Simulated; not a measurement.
# PtSe (P-6m2): equation of state

Aim: energy against volume of PtSe in PBE, for its equilibrium volume and stiffness.

All numbers are computed with an electronic-structure code; they aren't measurements. Logs are shortened: lines on timing, memory, paths and dates and some standing lists are left out, and cuts for length are marked.

## (1) The crystal as given

It takes space group P-6m2 (No. 187, hexagonal). Conventional cell: a = 3.702 Å, b = 3.702 Å, c = 3.613 Å, α = 90.00°, β = 90.00°, γ = 120.00°. Around Pt (site symmetry -6m2) lie 6 Se at 2.80 Å. Se (site symmetry -6m2) has 6 Pt at 2.80 Å as nearest neighbours.

The cell comes from a database or a generator and needn't be the stable form of this composition.

## (2) Single point, PBE, 20.15 Å³/atom (volume scaled by 0.94)

Contents of input.yaml:

```yaml
crystal:
  lattice:
    - [3.6263007515, 0.0, 0.0]
    - [-1.8131503709, 3.1404685752, 0.0]
    - [0.0, 0.0, 3.5390898656]
  atoms:
    - { symbol: Pt, position: [0.0, 0.0, 0.0] }
    - { symbol: Se, position: [0.6666666667, 0.3333333333, 0.5] }
hamiltonian:
  xc: pbe
  pseudopotentials: { kind: paw }
kpoints:
  mp_grid: { grid: [8, 8, 7] }
scf:
  occupations: { method: fermi_dirac, width: 0.05 }
output:
  forces: true
  stress: true
  eigenvalues: true
  write_density: true
  write_potential: true
  elf: true
  volumetric_format: npy
```

Potentials or basis: built-in PAW.

Launch:

```
$ dft run input.yaml --threads 2 --pin off --max-ram 5632MiB --backend cpu --events-out ev --progress --plain --runs-dir out
```

What it wrote:

```text
Warning: RAYON_NUM_THREADS=2 ignored (pool sized by the plan → 2); use --threads N
Engine: dft, aarch64-unknown-linux-gnu
Pseudopotentials: kind: paw
Pseudopotential: Pt, paw, valence charge 18, recommended cutoff 420 eV (normal), Pt.paw
Pseudopotential: Se, paw, valence charge 16, recommended cutoff 420 eV (normal), Se.paw
Functional definition: PBE
  parameter kappa = 0.804
  parameter beta = 0.06672455060314922
  exchange = pbe_x(kappa = kappa, mu = beta*pi^2/3)
  correlation = pbe_c(beta = beta)
Crystal: 2 atoms, lattice volume = 40.304 Å³
Basis set: ecut = 420 eV, 767 PW (Γ), exchange–correlation on 50×50×48 points (8 copies of the dense FFT grid, shifted against one another)
Bands: 21, of which v1, the nominal top of the filled ones, is band 17 counted from 1 (16 counted from 0)
Symmetry: 12 space group operations
Space group: P-6m2 (ITA 187), of the structure as read, at distance tolerance 3.4e-5 Å
k-points: 40 of 448 (time reversal used)
Non-local potential: Pt, projectors of the file, l = 0: 3, l = 1: 2, l = 2: 2, l = 3: 1
Non-local potential: Se, projectors of the file, l = 0: 2, l = 1: 2, l = 2: 3, l = 3: 1
PAW form: soft (Blöchl's): semilocal exchange-correlation on the pseudo side does not see the compensation charge
PAW one-centre angular grid: Pt, 590 points (default); XC on 64 Gauss nodes
PAW one-centre angular grid: Se, 590 points (default); XC on 64 Gauss nodes
Initial density: superposition of atomic densities (neutral atoms: chi_scale 0, normalization atom), corrected by the library's trained network
Initial wavefunctions: pseudopotential atomic-orbital guess
Functional: x = pbe(κ = 0.804, μ = 0.2195149727645171), c = pbe(β = 0.06672455060314922)
SCF iter   1: F=—  HF=-17991.622297 eV  |F-HF|=—  |Δ(HF+E_count)|=         —  Δρ=4.62e-3  dr2=6.16e-3  ethr=1.77e-3  ⟨swp⟩=5.3  Hψ=3573  notcnv=0
preconditioner: auto → none  [metal: Δε(μ)=0.051 eV  Ē_g=9.037 eV  σ=0.050 eV  W_gap=0.25  n_scr=8 (ndim 8)  ℏωp=23.4 eV  f_vac=0.003  D(μ)=1.19/eV (n_scr^D=8)  sad-step TF]
SCF iter   2: F=—  HF=-17991.623455 eV  |F-HF|=—  |Δ(HF+E_count)|=   1.16e-3  Δρ=2.66e-3  dr2=2.59e-3  ethr=1.81e-5  ⟨swp⟩=2.0  Hψ=1391  notcnv=0
SCF iter   3: F=—  HF=-17991.623560 eV  |F-HF|=—  |Δ(HF+E_count)|=   1.05e-4  Δρ=3.63e-4  dr2=3.52e-5  ethr=7.63e-6  ⟨swp⟩=2.0  Hψ=1266  notcnv=0
SCF iter   4: F=—  HF=-17991.623542 eV  |F-HF|=—  |Δ(HF+E_count)|=   1.77e-5  Δρ=9.58e-5  dr2=3.52e-6  ethr=1.04e-7  ⟨swp⟩=2.4  Hψ=1320  notcnv=0
SCF iter   5: F=—  HF=-17991.623542 eV  |F-HF|=—  |Δ(HF+E_count)|=   3.27e-7  Δρ=1.92e-5  dr2=1.22e-7  ethr=1.04e-8  ⟨swp⟩=2.0  Hψ=1478  notcnv=0
SCF iter   6: F=-17991.623542 eV  HF=-17991.623542 eV  |F-HF|=5.31e-10  |Δ(HF+E_count)|=   2.18e-8  Δρ=3.07e-6  dr2=3.19e-9  ethr=2.94e-10  ⟨swp⟩=7.9  Hψ=5210  notcnv=0
SCF 1 converged in 6 iterations: F = -17991.623542 eV  dr2 = 3.19e-9
SCF converged after 6 iterations
Free energy (F): -17991.623542 eV
Harris-Foulkes:  -17991.623542 eV  (|F-HF|=5.31e-10)
Internal energy: -17991.613751 eV  (E = F + TS)
E sigma→0 (E₀):  -17991.618647 eV
Entropy (-TS):   -0.009791 eV (-4.895 meV/atom)
Fermi energy:    13.962017 eV
--- Per-component energies (eV) ---
  E_band       = -593.837668
  E_kinetic    = 752.936761
  E_local      = -4077.211679  (includes V_loc(G=0)·N_el)
  E_nonlocal   = -391.358309
  E_hartree    = 1796.525786
  E_xc         = -363.539442
  E_vxc        = -397.731629  (∫ρ·V_xc dr)
  E_paw        = -11367.635609  (= ΣΔE_a)
  E_vpaw       = -73.525698  (= ΣTr[D̂ρ^β])
  E_aug_tail   = -0.000381  (compensation charges beyond the density's cutoff)
  E_ewald      = -4341.330876
  E_smearing   = -0.009791  (= −TS)
  E_closure    = -0.000000  (closes the sum)
  Σ components = -17991.623542   (vs F -17991.623542, Δ=0.00e0)
--- Forces (eV/Å), atoms counted from 1 ---
  atom   1  Pt    -0.00000000    -0.00000000     0.00000000
  atom   2  Se    -0.00000000    -0.00000000     0.00000000
  max |Σ_I F_I| component: 1.53e-16 eV/Å
--- Stress (GPa, compression-positive) ---
       -5.518059      -0.000000       0.000000
       -0.000000      -5.518059       0.000000
        0.000000       0.000000      -9.327412
  P = ⅓ Tr σ = -6.7878 GPa (-67.878 kbar)
--- Band table (eV; the first three rows and the last of 40) ---
  k-point 0: bands = ["-83.9217", "-38.2524", "-38.1395", "-38.1395", "-34.8698", "-34.8646", "-34.8646", "-34.8551", "-34.8551", "-0.9576", "10.0511", "10.0511", "10.1895", "11.7647", "11.7647", "11.7658", "14.0846", "14.6397", "14.6397", "21.2857", "21.7612"]
  k-point 1: bands = ["-83.9216", "-38.2551", "-38.1393", "-38.1393", "-34.8695", "-34.8645", "-34.8645", "-34.8552", "-34.8552", "-0.7973", "9.4280", "10.1298", "10.1298", "11.3665", "11.5557", "11.5557", "14.7237", "14.7237", "15.4078", "21.8147", "21.9763"]
  k-point 2: bands = ["-83.9216", "-38.2610", "-38.1390", "-38.1390", "-34.8689", "-34.8644", "-34.8644", "-34.8554", "-34.8554", "-0.3882", "7.7501", "10.2735", "10.2735", "11.2474", "11.2474", "11.7299", "14.7016", "14.7016", "17.1104", "22.0310", "22.8157"]
  k-point 39: bands = ["-83.9212", "-38.2640", "-38.1497", "-38.1464", "-34.8677", "-34.8651", "-34.8641", "-34.8548", "-34.8544", "0.7031", "8.1050", "8.3420", "9.5985", "11.5207", "12.3996", "12.5503", "13.6178", "14.4775", "15.0741", "17.6469", "22.1028"]
```

It took 2.1 s on 2 threads of Arm Neoverse V1, shared host; peak memory 0.34 GiB.

What came out:

| Quantity | Value |
| --- | --- |
| Free energy | -17991.6235 eV |
| Pressure | -6.8 GPa |
| Band gap on the k mesh | none (metal or under the smearing width) |

## (3) Single point, PBE, 20.58 Å³/atom (volume scaled by 0.96)

input.yaml: that of step 2 with these lines changed.

```diff
@@ -2,5 +2,5 @@
   lattice:
-    - [3.6263007515, 0.0, 0.0]
-    - [-1.8131503709, 3.1404685752, 0.0]
-    - [0.0, 0.0, 3.5390898656]
+    - [3.6518389222, 0.0, 0.0]
+    - [-1.8259194562, 3.1625852798, 0.0]
+    - [0.0, 0.0, 3.5640138548]
   atoms:
```

Potentials or basis: built-in PAW.

Launch:

```
$ dft run input.yaml --threads 2 --pin off --max-ram 5632MiB --backend cpu --events-out ev --progress --plain --runs-dir out
```

Run time: 2.2 s. Hardware: 2 threads of Arm Neoverse V1, shared host; peak memory 0.34 GiB.

Results (log left out):

- Free energy: -17991.5823 eV
- Pressure: -8.6 GPa
- Band gap on the k mesh: none (metal or under the smearing width)

## (4) Single point, PBE, 21.01 Å³/atom (volume scaled by 0.98)

Contents of input.yaml:

```yaml
crystal:
  lattice:
    - [3.6770248141, 0.0, 0.0]
    - [-1.8385124021, 3.184396902, 0.0]
    - [0.0, 0.0, 3.5885940374]
  atoms:
    - { symbol: Pt, position: [0.0, 0.0, 0.0] }
    - { symbol: Se, position: [0.6666666667, 0.3333333333, 0.5] }
hamiltonian:
  xc: pbe
  pseudopotentials: { kind: paw }
kpoints:
  mp_grid: { grid: [8, 8, 7] }
scf:
  occupations: { method: fermi_dirac, width: 0.05 }
output:
  forces: true
  stress: true
  eigenvalues: true
```

Launch:

```
$ dft run input.yaml --threads 2 --pin off --max-ram 5632MiB --backend cpu --events-out ev --progress --plain --runs-dir out
```

Run time: 1.6 s. Hardware: 2 threads of Arm Neoverse V1, shared host; peak memory 0.33 GiB.

It converged, with:

- Free energy: -17991.5322 eV
- Pressure: -10.1 GPa
- Band gap on the k mesh: none (metal or under the smearing width)

## (5) Single point, PBE, 21.44 Å³/atom

input.yaml: that of step 4 with these lines changed.

```diff
@@ -2,5 +2,5 @@
   lattice:
-    - [3.6770248141, 0.0, 0.0]
-    - [-1.8385124021, 3.184396902, 0.0]
-    - [0.0, 0.0, 3.5885940374]
+    - [3.70187033, 0.0, 0.0]
+    - [-1.85093516, 3.20591375, 0.0]
+    - [0.0, 0.0, 3.61284203]
   atoms:
```

Launch:

```
$ dft run input.yaml --threads 2 --pin off --max-ram 5632MiB --backend cpu --events-out ev --progress --plain --runs-dir out
```

Run time: 1.9 s. Hardware: 2 threads of Arm Neoverse V1, shared host; peak memory 0.33 GiB.

It converged, with:

| Property | Result |
| --- | --- |
| Free energy | -17991.4745 eV |
| Pressure | -11.4 GPa |
| Band gap on the k mesh | none (metal or under the smearing width) |

## (6) Single point, PBE, 21.87 Å³/atom (volume scaled by 1.02)

input.yaml: that of step 5 with these lines changed.

```diff
@@ -2,5 +2,5 @@
   lattice:
-    - [3.70187033, 0.0, 0.0]
-    - [-1.85093516, 3.20591375, 0.0]
-    - [0.0, 0.0, 3.61284203]
+    - [3.726386742, 0.0, 0.0]
+    - [-1.863193366, 3.2271455856, 0.0]
+    - [0.0, 0.0, 3.6367688335]
   atoms:
```

Potentials or basis: built-in PAW.

Launch:

```
$ dft run input.yaml --threads 2 --pin off --max-ram 5632MiB --backend cpu --events-out ev --progress --plain --runs-dir out
```

Wall time 1.9 s (2 threads of Arm Neoverse V1, shared host); peak memory 0.33 GiB.

Results (log left out):

| Property | Result |
| --- | --- |
| Free energy | -17991.4101 eV |
| Pressure | -12.6 GPa |
| Band gap on the k mesh | none (metal or under the smearing width) |

## (7) Single point, PBE, 22.30 Å³/atom (volume scaled by 1.04)

input.yaml: that of step 6 with these lines changed.

```diff
@@ -2,5 +2,5 @@
   lattice:
-    - [3.726386742, 0.0, 0.0]
-    - [-1.863193366, 3.2271455856, 0.0]
-    - [0.0, 0.0, 3.6367688335]
+    - [3.7505847366, 0.0, 0.0]
+    - [-1.8752923632, 3.2481016636, 0.0]
+    - [0.0, 0.0, 3.6603848772]
   atoms:
```

Potentials or basis: built-in PAW.

Launch:

```
$ dft run input.yaml --threads 2 --pin off --max-ram 5632MiB --backend cpu --events-out ev --progress --plain --runs-dir out
```

What it wrote:

```text
Warning: RAYON_NUM_THREADS=2 ignored (pool sized by the plan → 2); use --threads N
[... 9 set-up lines as earlier in the session ...]
Crystal: 2 atoms, lattice volume = 44.592 Å³
Basis set: ecut = 420 eV, 889 PW (Γ), exchange–correlation on 54×54×50 points (8 copies of the dense FFT grid, shifted against one another)
[... 37 lines left out ...]
  E_paw        = -11367.561218  (= ΣΔE_a)
  E_vpaw       = -73.425203  (= ΣTr[D̂ρ^β])
  E_aug_tail   = -0.000407  (compensation charges beyond the density's cutoff)
  E_ewald      = -4197.471201
  E_smearing   = -0.010618  (= −TS)
  E_closure    = -0.000000  (closes the sum)
  Σ components = -17991.339892   (vs F -17991.339892, Δ=0.00e0)
--- Forces (eV/Å), atoms counted from 1 ---
  atom   1  Pt     0.00000000    -0.00000000     0.00000000
  atom   2  Se     0.00000000    -0.00000000     0.00000000
  max |Σ_I F_I| component: 1.64e-16 eV/Å
--- Stress (GPa, compression-positive) ---
      -11.803666      -0.000000      -0.000000
       -0.000000     -11.803666       0.000000
       -0.000000       0.000000     -17.165251
  P = ⅓ Tr σ = -13.5909 GPa (-135.909 kbar)
--- Band table (eV; the first three rows and the last of 40) ---
  k-point 0: bands = ["-85.6584", "-39.9823", "-39.8659", "-39.8659", "-36.6958", "-36.6908", "-36.6908", "-36.6822", "-36.6822", "-2.2594", "8.5666", "8.5666", "8.7797", "10.0120", "10.0571", "10.0571", "11.7359", "12.5067", "12.5067", "19.3790", "19.6963"]
  k-point 1: bands = ["-85.6584", "-39.9839", "-39.8658", "-39.8658", "-36.6957", "-36.6908", "-36.6908", "-36.6823", "-36.6823", "-2.1312", "7.9811", "8.6324", "8.6324", "9.6612", "9.8899", "9.8899", "12.5729", "12.5729", "13.0638", "19.7715", "19.9070"]
  k-point 2: bands = ["-85.6583", "-39.9874", "-39.8656", "-39.8656", "-36.6953", "-36.6908", "-36.6908", "-36.6824", "-36.6824", "-1.8108", "6.4218", "8.7484", "8.7484", "9.6479", "9.6479", "10.0126", "12.5668", "12.5668", "14.7381", "19.5682", "20.6596"]
  k-point 39: bands = ["-85.6582", "-39.9892", "-39.8721", "-39.8700", "-36.6946", "-36.6911", "-36.6907", "-36.6820", "-36.6818", "-0.9407", "6.8472", "7.0308", "8.1247", "9.9072", "10.5517", "10.6495", "11.6580", "12.5245", "12.9342", "15.7061", "19.8705"]
```

It took 1.8 s on 2 threads of Arm Neoverse V1, shared host; peak memory 0.34 GiB.

Results:

| Quantity | Value |
| --- | --- |
| Free energy | -17991.3399 eV |
| Pressure | -13.6 GPa |
| Band gap on the k mesh | none (metal or under the smearing width) |

## (8) Single point, PBE, 22.72 Å³/atom (volume scaled by 1.06)

input.yaml: that of step 7 with these lines changed.

```diff
@@ -2,5 +2,5 @@
   lattice:
-    - [3.7505847366, 0.0, 0.0]
-    - [-1.8752923632, 3.2481016636, 0.0]
-    - [0.0, 0.0, 3.6603848772]
+    - [3.7744744554, 0.0, 0.0]
+    - [-1.8872372226, 3.2687907671, 0.0]
+    - [0.0, 0.0, 3.6837000592]
   atoms:
```

Launch:

```
$ dft run input.yaml --threads 2 --pin off --max-ram 5632MiB --backend cpu --events-out ev --progress --plain --runs-dir out
```

Wall time 2.3 s (2 threads of Arm Neoverse V1, shared host); peak memory 0.34 GiB.

It converged, with:

* Free energy: -17991.2648 eV
* Pressure: -14.4 GPa
* Band gap on the k mesh: none (metal or under the smearing width)

## (9) Equation of state, PBE

Potentials or basis: built-in PAW.

No new run: the results of the series are fitted here.

What came out:

```
Equilibrium volume                        : 18.91 Å³/atom (rough: see the caveat)
Bulk modulus at fixed shape and positions : 126 GPa (rough)
```

Energy against volume, from the lowest point:
```csv
volume (Å³/atom),energy (meV/atom)
20.152,0.00
20.581,20.61
21.010,45.66
21.438,74.54
21.867,106.74
22.296,141.83
22.725,179.36
```

Caveat: the minimum lies near or beyond the end of the volumes run; the cell was scaled at fixed shape and fractional positions, which overstates the stiffness of a crystal with free parameters, most of all of layers and chains.
